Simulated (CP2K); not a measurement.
**CH5O2Si (SMILES C[SiH]([O])O) at GFN1-xTB**

Aim: the energy difference between two shapes of CH5O2Si at GFN1-xTB, from 2 runs. 

The results are computed with CP2K 2026.2.

## Step 1: The molecule

The species is CH5O2Si (9 atoms), meant as a doublet with charge 0. SMILES: `C[SiH]([O])O`. Geometry: relaxed at GFN2-xTB. This is one conformer, not always the lowest.

Bond lengths: C1–Si2 2.026 Å, Si2–O3 1.523 Å, Si2–O4 1.626 Å, C1–H5 1.076 Å, C1–H6 1.078 Å, C1–H7 1.077 Å, Si2–H8 1.474 Å, O4–H9 0.953 Å. Some angles: C1–Si2–O3 103.5°, C1–Si2–O4 104.3°, O3–Si2–O4 118.7°, C1–Si2–H8 94.9°, O3–Si2–H8 122.6°, O4–Si2–H8 107.9°, Si2–C1–H5 106.3°, Si2–C1–H6 108.0°, Si2–C1–H7 103.8°, Si2–O4–H9 123.9°.

## Step 2: The energy at GFN1-xTB

gas.inp reads:

```
&GLOBAL
  PROJECT gas
  RUN_TYPE ENERGY
  PRINT_LEVEL MEDIUM
&END GLOBAL

&FORCE_EVAL
  METHOD QS
  &DFT
    MULTIPLICITY 2
    SPIN_POLARIZED T
    &QS
      METHOD XTB
      EPS_DEFAULT 1.0E-10
      &XTB
        GFN_TYPE 1
        CHECK_ATOMIC_CHARGES F
      &END XTB
    &END QS
    &POISSON
      PERIODIC NONE
      POISSON_SOLVER ANALYTIC
    &END POISSON
    &SCF
      SCF_GUESS ATOMIC
      EPS_SCF 1.0E-06
      MAX_SCF 100
      &DIAGONALIZATION
        ALGORITHM STANDARD
      &END DIAGONALIZATION
      &MIXING
        METHOD BROYDEN_MIXING
        ALPHA 0.2
        NBUFFER 8
      &END MIXING
    &END SCF
    &PRINT
      &MOMENTS
        PERIODIC F
        REFERENCE COM
        MAX_MOMENT 1
      &END MOMENTS
      &MO ON
        ENERGIES T
        OCCUPATION_NUMBERS T
        NDIGITS 6
        &EACH
          QS_SCF 0
        &END EACH
        ADD_LAST NUMERIC
      &END MO
      &HIRSHFELD OFF
      &END HIRSHFELD
    &END PRINT
  &END DFT
  &SUBSYS
    &CELL
      ABC 11 11.6 11.4
      PERIODIC NONE
    &END CELL
    &COORD
      C      5.909465     6.932195     5.296665
      Si     5.440205     5.073155     5.950125
      O      5.885605     5.084035     7.406285
      O      6.195995     4.077595     4.909605
      H      5.384225     7.619525     5.936185
      H      5.611975     7.007205     4.263395
      H      6.976905     6.989655     5.429105
      H      4.023095     5.153425     5.553665
      H      5.951605     3.980475     3.993715
    &END COORD
  &END SUBSYS
&END FORCE_EVAL
```

On the command line:

```console
$ OMP_NUM_THREADS=1 cp2k.psmp gas.inp > gas.out
```

Log:

```text
CP2K| version string:                                       CP2K version 2026.2
[...]
 GLOBAL| Method name                                                        CP2K
[...]
 GLOBAL| Run type                                                         ENERGY
[...]
                             - Atoms:                                          9
[...]
                             - Spherical basis functions:                     31
[...]
 Number of electrons:                                                         13
[...]
     1 NoMix/Diag. 0.20E+00    0.0     0.82839218       -15.7895094249 -1.58E+01
[...]
    51 Broy./Diag. 0.20E+00    0.0     0.00000023       -16.1352310756  4.35E-06
  *** SCF run converged in    51 steps ***
[...]
 TB_DIPOLE| Moment [Debye]         -1.47869672       2.10301217      -4.62609276
 TB_DIPOLE| Derivative [a.u.]       0.00000000       0.00000000       0.00000000
[...]
 ENERGY| Total FORCE_EVAL ( QS ) energy [hartree]            -16.135231075574339
[...]
```

Run time: 0.67 s. Hardware: 1 thread of Arm Neoverse N1, shared host; peak memory 0.15 GiB.

## Step 3: The distorted shape, same level

gas.inp reads:

```
&GLOBAL
  PROJECT_NAME gas
  RUN_TYPE ENERGY
  PRINT_LEVEL MEDIUM
&END GLOBAL
&FORCE_EVAL
  METHOD Quickstep
  &DFT
    MULTIPLICITY 2
    LSD T
    &QS
      METHOD XTB
      EPS_DEFAULT 1.0E-10
      &XTB
        GFN_TYPE 1
        CHECK_ATOMIC_CHARGES F
      &END XTB
    &END QS
    # no periodic images
    &POISSON
      PERIODIC NONE
      POISSON_SOLVER ANALYTIC
    &END POISSON
    # self-consistent field
    &SCF
      SCF_GUESS ATOMIC
      EPS_SCF 1.0E-06
      MAX_SCF 100
      &DIAGONALIZATION
        ALGORITHM STANDARD
      &END DIAGONALIZATION
      &MIXING
        METHOD BROYDEN_MIXING
        ALPHA 0.2
        NBUFFER 8
      &END MIXING
    &END SCF
    # extra output
    &PRINT
      &MOMENTS
        PERIODIC F
        REFERENCE COM
        MAX_MOMENT 1
      &END MOMENTS
      &MO ON
        ENERGIES T
        OCCUPATION_NUMBERS T
        NDIGITS 6
        &EACH
          QS_SCF 0
        &END EACH
        ADD_LAST NUMERIC
      &END MO
      &HIRSHFELD OFF
      &END HIRSHFELD
    &END PRINT
  &END DFT
  # atoms, cell and kinds
  &SUBSYS
    # box in angstrom
    &CELL
      ABC 10.9 11.6 11.5
      PERIODIC NONE
    &END CELL
    &COORD
      C      5.846138     6.962762     5.347522
      Si     5.368336     5.094116     5.987222
      O      5.792034     5.122628     7.492800
      O      6.124206     4.112855     4.985400
      H      5.361365     7.604244     5.984478
      H      5.534852     6.984769     4.316150
      H      6.922888     7.015172     5.444402
      H      3.977112     5.164453     5.569298
      H      5.883692     3.995756     4.007200
    &END COORD
  &END SUBSYS
&END FORCE_EVAL
```

On the command line:

```console
$ OMP_NUM_THREADS=1 cp2k.psmp -i gas.inp -o gas.out
```

Log:

```text
CP2K| version string:                                       CP2K version 2026.2
[...]
 GLOBAL| Method name                                                        CP2K
[...]
 GLOBAL| Run type                                                         ENERGY
[...]
                             - Atoms:                                          9
[...]
                             - Spherical basis functions:                     31
[...]
 Number of electrons:                                                         13
[...]
     1 NoMix/Diag. 0.20E+00    0.0     0.82960137       -15.7645041935 -1.58E+01
[...]
    48 Broy./Diag. 0.20E+00    0.0     0.00000060       -16.1276475394 -6.38E-06
  *** SCF run converged in    48 steps ***
[...]
 TB_DIPOLE| Moment [Debye]         -1.35412282       1.92814965      -4.96885400
 TB_DIPOLE| Derivative [a.u.]       0.00000000       0.00000000       0.00000000
[...]
 ENERGY| Total FORCE_EVAL ( QS ) energy [hartree]            -16.127647539412688
[...]
```

Run time: 0.67 s. Hardware: 1 thread of Arm Neoverse N1, shared host; peak memory 0.15 GiB.

## Step 4: Results

Level: GFN1-xTB.

```
                                                  quantity         value
                                 first shape: total energy  -16.13523 Eh
    first shape: dipole moment (from atomic charges alone)        5.29 D
           first shape: HOMO energy (highest over α and β)     -11.70 eV
                            first shape: dispersion energy  -6.30 kJ/mol
                             distorted shape: total energy  -16.12765 Eh
distorted shape: dipole moment (from atomic charges alone)        5.50 D
       distorted shape: HOMO energy (highest over α and β)     -11.63 eV
                        distorted shape: dispersion energy  -6.30 kJ/mol
                    energy change with the atoms displaced      0.206 eV
```

What this shows: With the atoms displaced the energy rises by 0.21 eV (4.8 kcal/mol). The first shape isn't relaxed at this level, so the change isn't measured from a minimum. The dipole (first shape) comes from point charges on the atoms alone, without atomic dipoles, so it is partial. The dipole (distorted shape) comes from point charges on the atoms alone, without atomic dipoles, so it is partial.
